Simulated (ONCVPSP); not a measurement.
**Au: generating and testing an ONCV potential**

Do these settings give a usable potential? It is generated, then checked for transferability, scattering, ghosts and hardness.

The numbers are computed with ONCVPSP 4.0.1.1 (patched build) (LDA (Perdew-Wang 92), scalar-relativistic, spin-unpolarised reference atom).

### 1 The atom and the settings

The settings as typed:

* element: gold (Au, Z = 79)
* type: optimised norm-conserving Vanderbilt (ONCV)
* frozen core: [Kr] 4d10 4f14
* valence charge: 19
* reference configuration: 5s2 5p6 5d10 6s1
* partial waves: 5s+6s: rc 1.50 bohr, ncon 4, nbas 7, qcut 8.9 1/bohr, 2 projectors; 5p: rc 1.18 bohr, ncon 4, nbas 7, qcut 7.9 1/bohr, 2 projectors, debl 2.8 Ha; 5d: rc 2.05 bohr, ncon 3, nbas 7, qcut 9 1/bohr, 3 projectors, debl 2.3 Ha
* local potential: polynomial inside 1.18 bohr (lpopt 5, dvloc0 0 Ha)
* core correction: not asked for

### 2 Generating the potential

The input, Au.dat:

```
# ATOM AND REFERENCE CONFIGURATION
# atsym  z   nc   nv     iexc    psfile
  Au 79.00   10    4  -001012      upf
#
#   n    l    f
    1    0    2.00
    2    0    2.00
    2    1    6.00
    3    0    2.00
    3    1    6.00
    3    2   10.00
    4    0    2.00
    4    1    6.00
    4    2   10.00
    4    3   14.00
    5    0    2.00
    5    1    6.00
    5    2   10.00
    6    0    1.00
#
# PSEUDOPOTENTIAL AND OPTIMIZATION
# lmax
    2
#
#   l,   rc,      ep,       ncon, nbas, qcut
    0    1.50    0.00    4    7    8.90
    1    1.18    0.00    4    7    7.90
    2    2.05    0.00    3    7    9.00
#
# LOCAL POTENTIAL
# lloc, lpopt,  rc(5),   dvloc0
    4    5    1.18    0.00
#
# VANDERBILT-KLEINMAN-BYLANDER PROJECTORs
# l, nproj, debl
    0    2    0.80
    1    2    2.80
    2    3    2.30
#
# MODEL CORE CHARGE
# icmod, fcfact, rcfact
    0    0.00    0.00
#
# LOG DERIVATIVE ANALYSIS
# epsh1, epsh2, depsh
   -5.00    5.00    0.04
#
# OUTPUT GRID
# rlmax, drl
    6.00    0.01
#
# TEST CONFIGURATIONS
# ncnf
    4
# nvcnf
#   n    l    f
    4
    5    0    2.00
    5    1    6.00
    5    2   10.00
    6    0    0.00
#
    4
    5    0    2.00
    5    1    6.00
    5    2    9.00
    6    0    0.00
#
    4
    5    0    2.00
    5    1    6.00
    5    2    8.00
    6    0    0.00
#
    5
    5    0    2.00
    5    1    6.00
    5    2   10.00
    6    0    0.00
    6    1    1.00
#
```

The run is started by

```
$ oncvpsp.x < Au.dat > Au.out
```

What the program wrote to Au.out (without the consistency checks and plot data):

```text
ONCVPSP  (Optimized Norm-Conservinng Vanderbilt PSeudopotential)
scalar-relativistic version 4.0.1.1, modified

#   n    l    f        energy (Ha)
    1    0    2.00    -2.9665394E+03
    2    0    2.00    -5.2345781E+02
    2    1    6.00    -4.5265582E+02
    3    0    2.00    -1.2353693E+02
    3    1    6.00    -1.0300644E+02
    3    2   10.00    -8.1053434E+01
    4    0    2.00    -2.6789324E+01
    4    1    6.00    -2.0056086E+01
    4    2   10.00    -1.1975378E+01
    4    3   14.00    -2.9980874E+00
    5    0    2.00    -3.9974981E+00
    5    1    6.00    -2.2071868E+00
    5    2   10.00    -2.6150086E-01
    6    0    1.00    -2.2354007E-01

Reference configufation results
  iterations    29
  all-electron total energy (Ha)   -1.90013644D+04

Begin loop to  construct optimized pseudo wave functions
and semi-local pseudopoentials for all angular momenta

Calculating optimized projector #   1

 for l=   0

    Fraction of norm inside rc  0.956309
    Optimizing pswf for qcut=   8.90 a_B^-1,  ecut=  39.59 Ha
    Residual kinetic energy error=  1.24D-06 Ha

    Energy error per electron        Cutoff
         Ha          eV             Ha
         0.01000     0.27211       22.25
         0.00100     0.02721       28.19
         0.00010     0.00272       32.61
         0.00001     0.00027       36.17

Calculating optimized projector #   2

 for l=   0

    Fraction of norm inside rc  0.060488
    Optimizing pswf for qcut=   8.90 a_B^-1,  ecut=  39.59 Ha
    Residual kinetic energy error=  1.86D-06 Ha

    Energy error per electron        Cutoff
         Ha          eV             Ha
         0.01000     0.27211       18.61
         0.00100     0.02721       26.33
         0.00010     0.00272       32.16
         0.00001     0.00027       36.61

   Wellstate for l =  1  n =  6
     eigenvalue =   0.5928
     asymptotic potential =   1.0928
     half-point radius =  2.6038

Calculating optimized projector #   1

 for l=   1

    Fraction of norm inside rc  0.658248
    Optimizing pswf for qcut=   7.90 a_B^-1,  ecut=  31.22 Ha
    Residual kinetic energy error=  4.04D-03 Ha

    Energy error per electron        Cutoff
         Ha          eV             Ha
         0.01000     0.27211       27.03
         0.00100     0.02721       76.74
         0.00010     0.00272      104.99
         0.00001     0.00027      141.93

Calculating optimized projector #   2

 for l=   1

    Fraction of norm inside rc  0.078864
    Optimizing pswf for qcut=   7.90 a_B^-1,  ecut=  31.22 Ha
    Residual kinetic energy error=  1.47D-03 Ha

    Energy error per electron        Cutoff
         Ha          eV             Ha
         0.01000     0.27211       22.26
         0.00100     0.02721       32.89
         0.00010     0.00272       64.48
         0.00001     0.00027      111.12

   Wellstate for l =  2  n =  7
     eigenvalue =   2.0385
     asymptotic potential =   2.5385
     half-point radius =  3.9405

   Wellstate for l =  2  n =  8
     eigenvalue =   4.3385
     asymptotic potential =   4.8385
     half-point radius =  3.6649

Calculating optimized projector #   1

 for l=   2

    Fraction of norm inside rc  0.781701
    Optimizing pswf for qcut=   9.00 a_B^-1,  ecut=  40.50 Ha
    Residual kinetic energy error=  6.98D-10 Ha

    Energy error per electron        Cutoff
         Ha          eV             Ha
         0.01000     0.27211       15.85
         0.00100     0.02721       20.64
         0.00010     0.00272       24.66
         0.00001     0.00027       28.32

Calculating optimized projector #   2

 for l=   2

    Fraction of norm inside rc  0.145490
    Optimizing pswf for qcut=   9.00 a_B^-1,  ecut=  40.50 Ha
    Residual kinetic energy error=  7.31D-10 Ha

    Energy error per electron        Cutoff
         Ha          eV             Ha
         0.01000     0.27211       15.67
         0.00100     0.02721       20.80
         0.00010     0.00272       25.21
         0.00001     0.00027       29.19

Calculating optimized projector #   3

 for l=   2

    Fraction of norm inside rc  0.158208
    Optimizing pswf for qcut=   9.00 a_B^-1,  ecut=  40.50 Ha
    Residual kinetic energy error=  6.52D-09 Ha

    Energy error per electron        Cutoff
         Ha          eV             Ha
         0.01000     0.27211       18.14
         0.00100     0.02721       22.70
         0.00010     0.00272       27.01
         0.00001     0.00027       31.36

Construct Vanderbilt / Kleinmman-Bylander projectors

B matrix Hermiticity error, ll=   0
   1   2    6.6071E-04

  Orthonormal projector coefficients  1.5746E+01  2.2205E+00

B matrix Hermiticity error, ll=   1
   1   2    5.9793E-04

  Orthonormal projector coefficients  1.3066E+01  2.5305E+00

B matrix Hermiticity error, ll=   2
   1   2   -2.6697E-04
   1   3    4.4000E-04
   2   3    2.0486E-04

  Orthonormal projector coefficients  6.7135E+00  1.3983E+00  5.8870E-02

Pseudoatom total energy -136.524434

Diagnostic tests using Vanderbilt-Kleinman-Bylander pseudopotentials
  1 or more projectors used as specified by nproj input data

   l    rcore       rmatch      e in        delta e   norm test  slope test

   0   1.5016372   1.5472302  -3.9974981   0.0000070   1.0002926   1.0002761
   0   1.5016372   1.5472302  -0.2235401   0.0000070   1.0000571   1.0000448

   1   1.1820771   1.2179675  -2.2071868  -0.0000332   1.0002282   1.0002713
   1   1.1820771   1.2179675   0.5928132   0.0000148   1.0006026   1.0006026

   2   2.0618544   2.1244568  -0.2615009   0.0000087   1.0001070   1.0001335
   2   2.0618544   2.1244568   2.0384991   0.0000503   1.0002426   1.0002426
   2   2.0618544   2.1244568   4.3384991   0.0001028   1.0003695   1.0003695

 Testing for bound ghosts
   n   l    E NL Schr. Eq   E Basis Diag.   E Cutoff

   1   0       -3.997491       -3.997491     84.60
   2   0       -0.223533       -0.157348     84.60

   2   1       -2.207220       -2.206871    159.09

   3   2       -0.261492       -0.260995     81.16

 Testing for highly-localized positive-energy ghosts
       l    <radius>/rc     E Basis Diag.   E Cutoff

       0        0.866625        9.125759     84.60  WARNING - GHOST(+)

Test configuration 0

   n   l     f        eae           eps        diff
   1   0  2.0000-2966.53936523
   2   0  2.0000 -523.45781281
   2   1  6.0000 -452.65581677
   3   0  2.0000 -123.53693376
   3   1  6.0000 -103.00643959
   3   2 10.0000  -81.05343438
   4   0  2.0000  -26.78932438
   4   1  6.0000  -20.05608628
   4   2 10.0000  -11.97537840
   4   3 14.0000   -2.99808741
   5   0  2.0000   -3.99749814   -3.99749112    7.02D-06
   5   1  6.0000   -2.20718679   -2.20721997   -3.32D-05
   5   2 10.0000   -0.26150086   -0.26149213    8.74D-06
   6   0  1.0000   -0.22354007   -0.22353308    6.99D-06

    Total energies and differences
      AE_ref= -1.90013644D+04  AE_tst= -1.90013644D+04  dif=  0.00D+00
      PS_ref= -1.36524434D+02  PS_tst= -1.36524434D+02  dif= -1.14D-13
      PSP excitation error=  1.14D-13

Test configuration 1

   n   l     f        eae           eps        diff
   1   0  2.0000-2966.85434151
   2   0  2.0000 -523.76991397
   2   1  6.0000 -452.96798968
   3   0  2.0000 -123.84982881
   3   1  6.0000 -103.31933752
   3   2 10.0000  -81.36604248
   4   0  2.0000  -27.10269651
   4   1  6.0000  -20.36946763
   4   2 10.0000  -12.28869521
   4   3 14.0000   -3.31151589
   5   0  2.0000   -4.31244169   -4.31300231   -5.61D-04
   5   1  6.0000   -2.52369646   -2.52395267   -2.56D-04
   5   2 10.0000   -0.57401937   -0.57401478    4.59D-06

    Total energies and differences
      AE_ref= -1.90013644D+04  AE_tst= -1.90010054D+04  dif=  3.59D-01
      PS_ref= -1.36524434D+02  PS_tst= -1.36165370D+02  dif=  3.59D-01
      PSP excitation error= -1.25D-04

Test configuration 2

   n   l     f        eae           eps        diff
   1   0  2.0000-2967.34218922
   2   0  2.0000 -524.25911113
   2   1  6.0000 -453.45714332
   3   0  2.0000 -124.33791277
   3   1  6.0000 -103.80741529
   3   2 10.0000  -81.85437696
   4   0  2.0000  -27.59020937
   4   1  6.0000  -20.85693626
   4   2 10.0000  -12.77614107
   4   3 14.0000   -3.79854959
   5   0  2.0000   -4.79441674   -4.79511509   -6.98D-04
   5   1  6.0000   -2.99934231   -2.99966449   -3.22D-04
   5   2  9.0000   -1.01534457   -1.01532863    1.59D-05

    Total energies and differences
      AE_ref= -1.90013644D+04  AE_tst= -1.90002152D+04  dif=  1.15D+00
      PS_ref= -1.36524434D+02  PS_tst= -1.35375073D+02  dif=  1.15D+00
      PSP excitation error= -2.40D-04

Test configuration 3

   n   l     f        eae           eps        diff
   1   0  2.0000-2967.89280588
   2   0  2.0000 -524.81150729
   2   1  6.0000 -454.00952542
   3   0  2.0000 -124.88772498
   3   1  6.0000 -104.35721869
   3   2 10.0000  -82.40468784
   4   0  2.0000  -28.13842851
   4   1  6.0000  -21.40500587
   4   2 10.0000  -13.32408265
   4   3 14.0000   -4.34562813
   5   0  2.0000   -5.33186835   -5.33296521   -1.10D-03
   5   1  6.0000   -3.52736970   -3.52779696   -4.27D-04
   5   2  8.0000   -1.50382493   -1.50375387    7.11D-05

    Total energies and differences
      AE_ref= -1.90013644D+04  AE_tst= -1.89989595D+04  dif=  2.40D+00
      PS_ref= -1.36524434D+02  PS_tst= -1.34119067D+02  dif=  2.41D+00
      PSP excitation error= -4.95D-04

Test configuration 4

   n   l     f        eae           eps        diff
   1   0  2.0000-2966.61807988
   2   0  2.0000 -523.53488543
   2   1  6.0000 -452.73288444
   3   0  2.0000 -123.61462545
   3   1  6.0000 -103.08412529
   3   2 10.0000  -81.13094272
   4   0  2.0000  -26.86735773
   4   1  6.0000  -20.13412115
   4   2 10.0000  -12.05336956
   4   3 14.0000   -3.07614231
   5   0  2.0000   -4.07638445   -4.07686158   -4.77D-04
   5   1  6.0000   -2.28679523   -2.28702446   -2.29D-04
   5   2 10.0000   -0.33768853   -0.33767806    1.05D-05
   6   1  1.0000   -0.07388162   -0.07387964    1.98D-06

    Total energies and differences
      AE_ref= -1.90013644D+04  AE_tst= -1.90011660D+04  dif=  1.98D-01
      PS_ref= -1.36524434D+02  PS_tst= -1.36326057D+02  dif=  1.98D-01
      PSP excitation error= -5.92D-05
```

It took 6 s on 1 thread of Neoverse-N1, shared host.

All-electron and pseudo partial waves u(r) = r·R(r), from the program's wave files:

| r (bohr) | 5d AE | 5d PS | 5s AE | 5s PS |
| --- | --- | --- | --- | --- |
| 0.103 | 0.2771 | 0.0029 | 0.3051 | 0.1116 |
| 0.205 | -0.0562 | 0.0217 | 0.0136 | 0.2428 |
| 0.308 | -0.3839 | 0.0686 | -0.6818 | 0.4070 |
| 0.410 | -0.3606 | 0.1474 | -0.4299 | 0.5964 |
| 0.513 | -0.1297 | 0.2561 | 0.2213 | 0.7942 |
| 0.615 | 0.1505 | 0.3822 | 0.7856 | 0.9681 |
| 0.718 | 0.4040 | 0.5140 | 1.1231 | 1.0931 |
| 0.820 | 0.5968 | 0.6344 | 1.2439 | 1.1488 |
| 0.923 | 0.7303 | 0.7342 | 1.2176 | 1.1330 |
| 1.025 | 0.8103 | 0.8045 | 1.1076 | 1.0560 |
| 1.128 | 0.8496 | 0.8451 | 0.9592 | 0.9362 |
| 1.230 | 0.8585 | 0.8577 | 0.8051 | 0.7979 |
| 1.332 | 0.8465 | 0.8485 | 0.6602 | 0.6589 |
| 1.435 | 0.8202 | 0.8230 | 0.5311 | 0.5309 |
| 1.538 | 0.7850 | 0.7872 | 0.4215 | 0.4214 |
| 1.640 | 0.7449 | 0.7463 | 0.3322 | 0.3321 |
| 1.743 | 0.7019 | 0.7025 | 0.2590 | 0.2589 |
| 1.845 | 0.6587 | 0.6588 | 0.2012 | 0.2012 |
| 1.948 | 0.6154 | 0.6154 | 0.1552 | 0.1551 |
| 2.050 | 0.5739 | 0.5738 | 0.1195 | 0.1195 |
| 2.153 | 0.5336 | 0.5336 | 0.0915 | 0.0915 |
| 2.255 | 0.4958 | 0.4958 | 0.0700 | 0.0700 |
| 2.358 | 0.4599 | 0.4598 | 0.0533 | 0.0533 |
| 2.460 | 0.4264 | 0.4264 | 0.0407 | 0.0407 |
| 2.562 | 0.3952 | 0.3951 | 0.0310 | 0.0309 |
| 2.665 | 0.3658 | 0.3657 | 0.0235 | 0.0234 |

### 3 The configuration tests of the same run

Excitation and ionisation energies from 5s2 5p6 5d10 6s1, with the error of the potential.

| valence configuration | charge | ΔE all-electron (eV) | error AE − PS (meV) |
| --- | --- | --- | --- |
| 5s2 5p6 5d10 6s0 | +1 | 9.767 | -3.4 |
| 5s2 5p6 5d9 6s0 | +2 | 31.269 | -6.5 |
| 5s2 5p6 5d8 6s0 | +3 | 65.440 | -13 |
| 5s2 5p6 5d10 6s0 6p1 | 0 | 5.397 | -1.6 |

### 4 Does it scatter like the atom?

Taken from the files of the generation run. The phase is arctan(r·R′/R) of the radial function R, unwrapped, with energies in Ha. A pole is an energy at which the radial function vanishes at the test radius. The pseudo phase is shifted by a multiple of π to meet the all-electron one at the reference energy. Levels narrower than the energy grid can be missing from the poles. The last column is the largest difference on the grid between −0.5 and +0.5 Ha.

| channel | radius (bohr) | reference (Ha) | poles AE | poles PS | window around the reference with phases within 0.05 rad (Ha) | largest difference near zero (rad) |
| --- | --- | --- | --- | --- | --- | --- |
| s | 1.52 | -0.22 | -3.49 | -3.49 | the whole range | 0.000 |
| p | 1.20 | -2.21 | 1.47 | 1.47 | the whole range | 0.000 |
| d | 2.09 | -0.26 | 0.24 | 0.24 | the whole range | 0.000 |

Phases (rad) along the scan:

| E (Ha) | s AE | s PS | d AE | d PS |
| --- | --- | --- | --- | --- |
| -4.96 | 0.706 | 0.706 | 1.389 | 1.389 |
| -4.48 | -0.550 | -0.550 | 1.377 | 1.377 |
| -4.00 | -1.348 | -1.348 | 1.362 | 1.362 |
| -3.52 | -1.563 | -1.563 | 1.344 | 1.344 |
| -3.04 | -1.664 | -1.664 | 1.321 | 1.321 |
| -2.56 | -1.731 | -1.731 | 1.288 | 1.288 |
| -2.08 | -1.788 | -1.788 | 1.238 | 1.238 |
| -1.60 | -1.844 | -1.844 | 1.149 | 1.149 |
| -1.12 | -1.908 | -1.908 | 0.936 | 0.936 |
| -0.64 | -1.989 | -1.989 | -0.043 | -0.043 |
| -0.16 | -2.102 | -2.102 | -1.312 | -1.312 |
| 0.32 | -2.276 | -2.276 | -1.604 | -1.604 |
| 0.80 | -2.567 | -2.567 | -1.761 | -1.761 |
| 1.28 | -3.037 | -3.038 | -1.937 | -1.937 |
| 1.76 | -3.579 | -3.581 | -2.297 | -2.297 |
| 2.24 | -3.967 | -3.970 | -3.295 | -3.295 |
| 2.72 | -4.196 | -4.198 | -4.124 | -4.124 |
| 3.20 | -4.335 | -4.337 | -4.399 | -4.399 |
| 3.68 | -4.425 | -4.428 | -4.522 | -4.522 |
| 4.16 | -4.489 | -4.492 | -4.593 | -4.593 |
| 4.64 | -4.537 | -4.540 | -4.642 | -4.642 |

### 5 Convergence and ghost test

From the same output: the cutoffs (Ha) at which the residual kinetic energy of the hardest occupied pseudo-wave falls to 1 and 0.1 mHa per electron are 77 Ha and 105 Ha.

The program's own ghost test: no bound ghost flagged; GHOST(+) flagged for s at 248.3 eV.

Cutoff (Ha) at which the first wave of each channel reaches a given error (Ha per electron):

| error | s | p | d |
| --- | --- | --- | --- |
| 1.0e-02 | 22.3 | 27.0 | 15.9 |
| 3.2e-03 | 25.4 | 33.1 | 18.4 |
| 1.0e-03 | 28.2 | 76.7 | 20.6 |
| 3.2e-04 | 30.4 | 95.2 | 22.7 |
| 1.0e-04 | 32.6 | 105.0 | 24.7 |
| 3.2e-05 | 34.4 | 113.1 | 26.5 |
| 1.0e-05 | 36.2 | 141.9 | 28.3 |

### 6 Results

| quantity | value |
| --- | --- |
| cutoffs for 1 and 0.1 mHa per electron, occupied waves | 77 Ha and 105 Ha |
| bound ghosts | none found |
| GHOST(+) flags | s at 248 eV |
| largest test error (AE − PS) | -13 meV, for 5s2 5p6 5d8 6s0 |
| largest phase difference near zero energy, channels read | 0.000 rad |

In words: The worst unpolarised test, 5s2 5p6 5d8 6s0, is off by 13 meV on 65.4 eV; by total energies transferability rates as good. It counts as very hard, with 77 Ha needed at the looser tolerance. At the looser tolerance the 5p wave is the slowest; 5s needs 28 Ha. It is free of bound ghosts as far as tested. Near zero energy the phases of the channels with partial waves agree within 0.001 rad. The program also flags highly localised states, GHOST(+) (s). All of this concerns the isolated atom, not yet a solid.
